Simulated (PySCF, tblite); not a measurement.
# C₅H₈N₂: deprotonation, NMR shifts, part 4 of 4

tblite 0.8.0 and PySCF 2.14.0. Atoms count from 0. Earlier steps stand in the parts before.

## Step 30: NMR shifts: GIAO PBE0/pcSseg-1

What the job is given:

```
{"job": {"kind": "nmr", "xc": "PBE0", "basis": "pcSseg-1", "pop": false}, "charge": 0, "multiplicity": 1}
C      2.647238    -0.097405     0.021248
C      1.181171     0.170788    -0.005847
C      0.113550    -0.762866     0.033729
C     -1.041306    -0.000007    -0.011902
C     -2.484344    -0.367431     0.004309
N     -0.614165     1.284213    -0.072174
N      0.713988     1.411746    -0.071102
H      3.200368     0.845047    -0.084357
H      2.950261    -0.571821     0.967886
H      2.946858    -0.771097    -0.796254
H      0.177632    -1.847363     0.088565
H     -2.721161    -1.084085    -0.795843
H     -3.122774     0.516240    -0.140286
H     -2.769356    -0.830857     0.961344
H     -1.189420     2.114371    -0.121395
```

Level: GIAO PBE0/pcSseg-1 NMR shielding, non-relativistic, gas phase.

Standard output:

```text
coarse grid: 12520 points
cycle   1  E = -304.3603794127  dE =  1.144e+00  |g| = 4.285e-01  |ddm| = 3.575e+00
cycle   2  E = -304.3363626575  dE =  2.402e-02  |g| = 5.511e-01  |ddm| = 9.526e-01
cycle   3  E = -304.4066537424  dE = -7.029e-02  |g| = 1.207e-01  |ddm| = 5.363e-01
cycle   4  E = -304.4097176204  dE = -3.064e-03  |g| = 3.419e-02  |ddm| = 1.179e-01
cycle   5  E = -304.4099791522  dE = -2.615e-04  |g| = 8.211e-03  |ddm| = 3.269e-02
cycle   6  E = -304.4099894366  dE = -1.028e-05  |g| = 4.183e-03  |ddm| = 8.387e-03
cycle   7  E = -304.4099930425  dE = -3.606e-06  |g| = 1.098e-03  |ddm| = 4.068e-03
final grid: 121000 points
cycle   8  E = -304.4479424067  dE = -3.259e-05  |g| = 7.224e-03  |ddm| = 3.339e-02
cycle   9  E = -304.4479405367  dE =  1.870e-06  |g| = 7.862e-03  |ddm| = 1.326e-02
cycle  10  E = -304.4479553892  dE = -1.485e-05  |g| = 1.541e-03  |ddm| = 7.094e-03
cycle  11  E = -304.4479559200  dE = -5.308e-07  |g| = 1.333e-04  |ddm| = 1.461e-03
cycle  12  E = -304.4479559231  dE = -3.105e-09  |g| = 8.229e-05  |ddm| = 1.837e-04
cycle  13  E = -304.4479559244  dE = -1.283e-09  |g| = 3.202e-05  |ddm| = 9.032e-05
cycle  14  E = -304.4479559247  dE = -2.444e-10  |g| = 3.726e-06  |ddm| = 2.853e-05
converged SCF energy = -304.4479559247

GIAO shielding tensors (ppm)
atom      isotropic    diamagn.    paramagn.     s11        s22        s33       span
  0 C      168.774     245.005     -76.231    158.134    158.893    189.294     31.160
  1 C       31.689     255.734    -224.046    -48.948     19.490    124.523    173.471
  2 C       76.040     255.964    -179.924      2.225     74.914    150.981    148.755
  3 C       44.325     257.501    -213.176    -29.334     29.978    132.331    161.665
  4 C      172.053     244.739     -72.685    160.565    165.352    190.243     29.678
  5 N       46.329     329.757    -283.429    -55.570     90.674    103.883    159.453
  6 N      -64.267     326.821    -391.088   -279.145    -69.629    155.975    435.120
  7 H       28.943      27.050       1.892     24.277     27.977     34.575     10.298
  8 H       29.028      27.582       1.446     24.815     27.169     35.099     10.284
  9 H       29.057      27.720       1.337     24.682     27.483     35.007     10.324
 10 H       25.333      33.847      -8.513     22.699     25.320     27.981      5.281
 11 H       28.795      27.434       1.360     23.952     27.099     35.333     11.381
 12 H       29.439      27.868       1.571     24.471     28.831     35.015     10.544
 13 H       28.814      27.297       1.517     24.204     26.697     35.542     11.338
 14 H       22.951      34.646     -11.695     17.516     24.629     26.707      9.192
```

Run time: 14 s. Hardware: 1 thread of Arm Neoverse V1, shared host; peak memory 0.96 GiB.

No reference compound was run at this level, so shieldings alone are listed. Atoms listed in one row are averaged.

| atoms | environment | σ (ppm) |
| --- | --- | --- |
| C1 | substituted aromatic carbon next to a ring nitrogen | 31.7 |
| C3 | substituted aromatic carbon next to a ring nitrogen | 44.3 |
| C2 | aromatic CH | 76.0 |
| C0 | methyl carbon on an aromatic ring | 168.8 |
| C4 | methyl carbon on an aromatic ring | 172.1 |
| H14 | hydrogen on a pyrrole-type ring nitrogen | 22.95 |
| H10 | hydrogen on an aromatic CH | 25.33 |
| H7, H8, H9 | hydrogen on a methyl carbon on an aromatic ring | 29.01 |
| H11, H12, H13 | hydrogen on a methyl carbon on an aromatic ring | 29.02 |
| N6 | pyridine-type nitrogen of an azole | -64.3 |
| N5 | pyrrole-type ring nitrogen | 46.3 |

Ring of atoms C1, C2, C3, N5, N6: NICS(0) -12.7, NICS(1) -11.4, NICS(1)zz -28.8 ppm (means of both faces).

## Step 31: NMR shifts (C₅H₇N₂−, Cc1cc(C)[n-]n1, multiplicity 1): GIAO PBE0/pcSseg-1

What the job is given:

```
{"job": {"kind": "nmr", "xc": "PBE0", "basis": "pcSseg-1", "pop": false}, "charge": -1, "multiplicity": 1}
C      2.649899    -0.091682     0.026129
C      1.172086     0.139968    -0.002968
C      0.119306    -0.793912     0.033827
C     -1.028976     0.018994    -0.019222
C     -2.472650    -0.373477    -0.008400
N     -0.669005     1.311896    -0.081621
N      0.673587     1.385648    -0.071611
H      3.164091     0.877613    -0.069874
H      2.989581    -0.561489     0.967924
H      2.993960    -0.741883    -0.799063
H      0.178659    -1.883087     0.088275
H     -2.728001    -1.075020    -0.823518
H     -3.088415     0.531063    -0.134291
H     -2.775919    -0.857479     0.938739
```

With the program's defaults for keys left out, this is: GIAO PBE0/pcSseg-1 NMR shielding, non-relativistic, gas phase.

Standard output:

```text
coarse grid: 11896 points
cycle   1  E = -303.7343594606  dE =  9.838e-01  |g| = 5.161e-01  |ddm| = 3.537e+00
cycle   2  E = -303.7219924790  dE =  1.237e-02  |g| = 6.145e-01  |ddm| = 2.074e+00
cycle   3  E = -303.8173644913  dE = -9.537e-02  |g| = 1.488e-01  |ddm| = 1.159e+00
cycle   4  E = -303.8214392188  dE = -4.075e-03  |g| = 6.450e-02  |ddm| = 1.871e-01
cycle   5  E = -303.8224277444  dE = -9.885e-04  |g| = 8.284e-03  |ddm| = 8.419e-02
cycle   6  E = -303.8224411135  dE = -1.337e-05  |g| = 3.292e-03  |ddm| = 1.144e-02
cycle   7  E = -303.8224437015  dE = -2.588e-06  |g| = 4.229e-04  |ddm| = 2.753e-03
final grid: 115632 points
cycle   8  E = -303.8618045603  dE = -3.001e-05  |g| = 7.057e-03  |ddm| = 3.376e-02
cycle   9  E = -303.8618031599  dE =  1.400e-06  |g| = 7.536e-03  |ddm| = 1.836e-02
cycle  10  E = -303.8618176908  dE = -1.453e-05  |g| = 1.001e-03  |ddm| = 9.719e-03
cycle  11  E = -303.8618179227  dE = -2.319e-07  |g| = 2.729e-04  |ddm| = 1.306e-03
cycle  12  E = -303.8618179381  dE = -1.535e-08  |g| = 8.445e-05  |ddm| = 3.042e-04
cycle  13  E = -303.8618179397  dE = -1.590e-09  |g| = 2.097e-05  |ddm| = 8.043e-05
cycle  14  E = -303.8618179397  dE = -8.686e-11  |g| = 6.481e-06  |ddm| = 2.082e-05
converged SCF energy = -303.8618179397

GIAO shielding tensors (ppm)
atom      isotropic    diamagn.    paramagn.     s11        s22        s33       span
  0 C      166.562     245.936     -79.374    154.026    157.892    187.769     33.743
  1 C       41.912     255.014    -213.102    -53.194     58.972    119.959    173.153
  2 C       87.848     254.421    -166.573     12.268    102.569    148.708    136.439
  3 C       41.866     254.608    -212.742    -53.272     58.959    119.911    173.183
  4 C      166.569     246.052     -79.483    154.057    157.895    187.754     33.697
  5 N     -103.649     332.462    -436.111   -302.469   -138.338    129.859    432.328
  6 N     -103.686     332.752    -436.437   -302.340   -138.398    129.681    432.021
  7 H       29.099      28.464       0.635     25.078     28.488     33.731      8.653
  8 H       29.153      28.902       0.251     24.826     27.565     35.067     10.241
  9 H       29.189      28.983       0.206     24.727     27.857     34.985     10.258
 10 H       25.957      34.852      -8.895     24.559     25.166     28.146      3.587
 11 H       29.200      29.141       0.058     24.712     27.918     34.968     10.256
 12 H       29.097      28.658       0.440     25.073     28.485     33.734      8.661
 13 H       29.145      29.021       0.124     24.849     27.502     35.082     10.233
```

Wall time 12 s (1 thread of Arm Neoverse V1, shared host); peak memory 0.9 GiB.

No reference compound was run at this level, so shieldings alone are listed. Atoms listed in one row are averaged.

| atoms | environment | σ (ppm) |
| --- | --- | --- |
| C1, C3 | substituted aromatic carbon next to a ring nitrogen | 41.9 |
| C2 | aromatic CH | 87.8 |
| C0, C4 | methyl carbon on an aromatic ring | 166.6 |
| H10 | hydrogen on an aromatic CH | 25.96 |
| H7, H8, H9, H11, H12, H13 | hydrogen on a methyl carbon on an aromatic ring | 29.15 |
| N5, N6 | pyridine-type nitrogen of an azole | -103.7 |

Ring of atoms C1, C2, C3, N5, N6: NICS(0) -11.0, NICS(1) -12.1, NICS(1)zz -30.4 ppm (means of both faces).

## Step 32: NMR shifts (C₅H₇N₂−, C=C1C=C(C)[N-]N1, multiplicity 1): GIAO PBE0/pcSseg-1

What the job is given:

```
{"job": {"kind": "nmr", "xc": "PBE0", "basis": "pcSseg-1", "pop": false}, "charge": -1, "multiplicity": 1}
C      2.646932    -0.088748     0.037140
C      1.180859     0.205283     0.020944
C      0.116371    -0.708171     0.159649
C     -1.086565     0.060121     0.083738
C     -2.442181    -0.274488     0.137066
N     -0.601972     1.343641    -0.073827
N      0.761881     1.456109    -0.129782
H      3.212402     0.835914    -0.152450
H      2.971078    -0.497437     1.010544
H      2.922841    -0.829661    -0.733209
H      0.180405    -1.786504     0.298250
H     -3.217345     0.495413     0.093269
H     -2.748300    -1.310606     0.287630
H     -1.165971     2.164651    -0.221908
```

Method: GIAO PBE0/pcSseg-1 NMR shielding, non-relativistic, gas phase.

Standard output:

```text
coarse grid: 11896 points
cycle   1  E = -303.6745686414  dE =  1.116e+00  |g| = 5.881e-01  |ddm| = 3.586e+00
cycle   2  E = -303.6594563302  dE =  1.511e-02  |g| = 6.600e-01  |ddm| = 1.553e+00
cycle   3  E = -303.7749216355  dE = -1.155e-01  |g| = 1.226e-01  |ddm| = 7.543e-01
cycle   4  E = -303.7779270650  dE = -3.005e-03  |g| = 5.405e-02  |ddm| = 1.876e-01
cycle   5  E = -303.7785337997  dE = -6.067e-04  |g| = 1.672e-02  |ddm| = 5.824e-02
cycle   6  E = -303.7785894446  dE = -5.564e-05  |g| = 4.315e-03  |ddm| = 1.635e-02
cycle   7  E = -303.7785934818  dE = -4.037e-06  |g| = 1.015e-03  |ddm| = 5.062e-03
final grid: 115632 points
cycle   8  E = -303.8176832529  dE = -2.941e-05  |g| = 7.441e-03  |ddm| = 3.303e-02
cycle   9  E = -303.8176783710  dE =  4.882e-06  |g| = 8.814e-03  |ddm| = 1.800e-02
cycle  10  E = -303.8176972896  dE = -1.892e-05  |g| = 1.459e-03  |ddm| = 9.992e-03
cycle  11  E = -303.8176977925  dE = -5.029e-07  |g| = 2.353e-04  |ddm| = 1.380e-03
cycle  12  E = -303.8176977981  dE = -5.644e-09  |g| = 1.704e-04  |ddm| = 3.377e-04
cycle  13  E = -303.8176978047  dE = -6.567e-09  |g| = 3.477e-05  |ddm| = 1.917e-04
cycle  14  E = -303.8176978050  dE = -2.470e-10  |g| = 1.086e-05  |ddm| = 3.958e-05
converged SCF energy = -303.8176978050

GIAO shielding tensors (ppm)
atom      isotropic    diamagn.    paramagn.     s11        s22        s33       span
  0 C      167.118     245.738     -78.620    154.278    158.242    188.834     34.556
  1 C       40.646     252.881    -212.234    -49.550     47.096    124.393    173.943
  2 C      104.976     253.307    -148.331     56.754    120.679    137.496     80.742
  3 C       24.052     247.930    -223.878    -66.960     19.026    120.089    187.049
  4 C      166.892     252.384     -85.491    117.126    159.366    224.185    107.059
  5 N       84.677     326.619    -241.942     33.038     91.780    129.212     96.174
  6 N      -11.282     329.767    -341.048   -153.646    -14.458    134.259    287.905
  7 H       29.897      27.854       2.043     26.026     29.045     34.620      8.594
  8 H       29.583      28.334       1.249     25.523     27.834     35.392      9.869
  9 H       29.646      28.603       1.043     25.569     28.072     35.297      9.728
 10 H       27.188      34.267      -7.079     25.022     27.045     29.496      4.473
 11 H       29.666      31.485      -1.819     25.996     28.438     34.565      8.569
 12 H       29.961      32.041      -2.080     25.513     29.099     35.270      9.757
 13 H       25.910      35.742      -9.832     20.555     27.311     29.863      9.307
```

It took 12 s on 1 thread of Arm Neoverse V1, shared host; peak memory 0.9 GiB.

No reference compound was run at this level, so shieldings alone are listed. Atoms listed in one row are averaged.

| atoms | environment | σ (ppm) |
| --- | --- | --- |
| C3 | alkene carbon bearing nitrogen | 24.1 |
| C1 | fully substituted alkene carbon | 40.6 |
| C2 | alkene CH | 105.0 |
| C4 | β carbon of an enol-ether or enamine type C=C | 166.9 |
| C0 | allylic methyl carbon | 167.1 |
| H13 | hydrogen on an enamine nitrogen | 25.91 |
| H10 | hydrogen on an alkene CH | 27.19 |
| H11 | hydrogen on a β carbon of an enol-ether or enamine type C=C | 29.67 |
| H7, H8, H9 | hydrogen on an allylic methyl carbon | 29.71 |
| H12 | hydrogen on a β carbon of an enol-ether or enamine type C=C | 29.96 |
| N6 | nitrogen bonded to C, N, in a 5-membered ring | -11.3 |
| N5 | enamine nitrogen | 84.7 |

Ring of atoms C1, C2, C3, N5, N6: NICS(0) -9.1, NICS(1) -6.7, NICS(1)zz -15.6 ppm (means of both faces).

## Step 33: Spectra of the species

What the job is given:

```
{"job": {"kind": "ac", "geom": {"xc": "PBE0", "basis": "ma-def2-SVP", "d3": "d3bj", "grid": 1}, "level": {"xc": "wB97X", "basis": "ma-def2-TZVP", "d3": "d3bj", "solvents": ["cyclohexane"]}, "spectra": true}, "charge": 0, "multiplicity": 1}
C      2.647238    -0.097405     0.021248
C      1.181171     0.170788    -0.005847
C      0.113550    -0.762866     0.033729
C     -1.041306    -0.000007    -0.011902
C     -2.484344    -0.367431     0.004309
N     -0.614165     1.284213    -0.072174
N      0.713988     1.411746    -0.071102
H      3.200368     0.845047    -0.084357
H      2.950261    -0.571821     0.967886
H      2.946858    -0.771097    -0.796254
H      0.177632    -1.847363     0.088565
H     -2.721161    -1.084085    -0.795843
H     -3.122774     0.516240    -0.140286
H     -2.769356    -0.830857     0.961344
H     -1.189420     2.114371    -0.121395
```

Standard output:

```text
nmr Cc1cc(C)[nH]n1 +0: GIAO PBE0/pcSseg-1 NMR shielding, non-relativistic, gas phase
nmr Cc1cc(C)[n-]n1 -1: GIAO PBE0/pcSseg-1 NMR shielding, non-relativistic, gas phase
nmr C=C1C=C(C)[N-]N1 -1: GIAO PBE0/pcSseg-1 NMR shielding, non-relativistic, gas phase
```

Wall time 39 s (1 thread of Arm Neoverse V1, shared host); peak memory 0.9 GiB.

This step only lists the spectra that were run on the species above.

## Step 34: Outcome

This closing draws on all 4 parts.

| quantity | value |
| --- | --- |
| strongest single infrared mode (GFN2-xTB) | 1385 cm⁻¹, 40 km/mol |
| zero-point energy (GFN2-xTB) | 77.6 kcal/mol |
| point group | C1 |
| rotational constants (main isotopes) | 7.34, 1.96, 1.58 GHz |
| ΔH of deprotonation, N5 (wB97X-D3(BJ)/ma-def2-TZVP) | 1507.4 kJ/mol |
| ΔH of deprotonation, C4 (wB97X-D3(BJ)/ma-def2-TZVP) | 1618.2 kJ/mol |
| ΔH of deprotonation, C0 (wB97X-D3(BJ)/ma-def2-TZVP) | 1674.8 kJ/mol |
| ΔH of deprotonation, C2 (wB97X-D3(BJ)/ma-def2-TZVP) | 1680.4 kJ/mol |
| shieldings of C, H (PBE0/pcSseg-1, a mean where the table joins atoms) | C1 31.7, C3 44.3, C2 76.0, C0 168.8, C4 172.1, H14 23.0, H10 25.3, H7 29.0 ppm and more |

What this shows: The lowest mode is imaginary (59i cm⁻¹), so the xTB geometry is not a minimum. The strongest single mode, at 1385 cm⁻¹, is spread over many atoms; the largest shares are those of C1, N5, N6. GFN2-xTB is a fitted tight-binding method: band positions and strengths are rough. Its intensities can rank the bands wrongly. Relaxing lowered the energy by 0.036 eV in 3 steps; the close pair that moved most is C2–H10, from 1.071 to 1.088 Å (PBE0/ma-def2-SVP). At wB97X-D3(BJ)/ma-def2-TZVP the ΔH of deprotonation runs from 1507.4 kJ/mol (N5) to 1680.4 kJ/mol (C2). The driver flags rows whose values are rough: an imaginary mode (C2). At PBE0/pcSseg-1: The largest span, 435 ppm, is at N6, where the paramagnetic term is -391 ppm. NICS(1)zz of -29 ppm above the planar ring from C1 marks a diatropic (aromatic) ring current.
